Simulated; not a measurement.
# La2B2Ir3: from a guess to a relaxed structure, part 3 of 4

The task: take a trial cell of La2B2Ir3 to zero force and stress.

DFT PBE, scalar-relativistic, plane waves, PAW. The steps go on from the part before.

## Step 4: Spin check on a coarse mesh

input.yaml

```yaml
crystal:
  lattice:
    - [5.6358708812, 0.0, 0.0]
    - [0.0, 5.6358708812, 0.0]
    - [0.0, 0.0, 4.5847139266]
  atoms:
    - { symbol: La, position: [0.5, 0.5, 0.5] }
    - { symbol: La, position: [0.0, 0.0, 0.0] }
    - { symbol: B, position: [0.5, 0.0, 0.0] }
    - { symbol: B, position: [0.0, 0.5, 0.0] }
    - { symbol: Ir, position: [0.5, 0.0, 0.5], spin: 1.0 }
    - { symbol: Ir, position: [0.0, 0.5, 0.5], spin: 1.0 }
    - { symbol: Ir, position: [0.0, 0.0, 0.5], spin: 1.0 }
basis:
  ecutwfc: 420
kpoints:
  mp_grid: { grid: [4, 4, 4] }
hamiltonian:
  xc: pbe
scf:
  occupations: { method: gaussian, width: 0.1 }
  lower_state_search: "off"
output:
  forces: true
  stress: true
  eigenvalues: true
  populations: true
magnetization:
  spin_polarized: true
```

The run is started by

```console
$ dft run input.yaml --threads 1 --pin off --max-ram 2560MiB --backend cpu --events-out ev --progress --plain --runs-dir out
```

Log, cut to the lines that bear on the results:

```text
[...]
SCF converged after 18 iterations
Magnetization: 0.0000 μB (39.5000 up, 39.5000 down)
Absolute magnetization: 0.0001 μB (∫|ρ↑−ρ↓|, with the PAW one-centre terms)
Spin contamination: 0.0000 ħ² per cell (⟨S²⟩ above its minimum at these occupations)
[...]
Free energy (F): -48615.451475 eV
[...]
E sigma→0 (E₀):  -48615.437239 eV
Entropy (-TS):   -0.028470 eV (-4.067 meV/atom)
Fermi energy:    12.975969 eV
[...]
       -0.000000      -0.000000      -0.034395
  P = ⅓ Tr σ = 0.0174 GPa (0.174 kbar)
--- Band table (eV; the first three rows and the last of 36) ---
[...]
--- Löwdin populations: 7 sites ---
  site symbol       q [e]    m [muB]
     0     La     10.7266     0.0000
     1     La     11.2175     0.0000
     2      B      3.5704     0.0000
     3      B      3.5704     0.0000
     4     Ir     16.5587    -0.0000
     5     Ir     16.5587    -0.0000
     6     Ir     16.4843     0.0000
  spilling = 0.003968 (of n_electrons = 79.000000)
```

Run time: 65 s. Hardware: 1 thread of Intel Xeon at 2.50GHz (Skylake/Cascade Lake), shared host; peak memory 0.56 GiB.

Site by site:

```tsv
atom	Löwdin electrons
La1	10.73
La2	11.22
B3	3.57
B4	3.57
Ir5	16.56
Ir6	16.56
Ir7	16.48
```

The Löwdin counts miss 0.31 of the 79 electrons, which the atomic orbitals do not span, so they are no charges.

The same cell is solved with trial moments on Ir. The largest site moment that stays is 0.00 μB and the cell's total 0.00 μB. The workflow keeps spin only above 0.25 μB on a site, so the next run goes without spin.

(Part 3 of 4 ends here.)
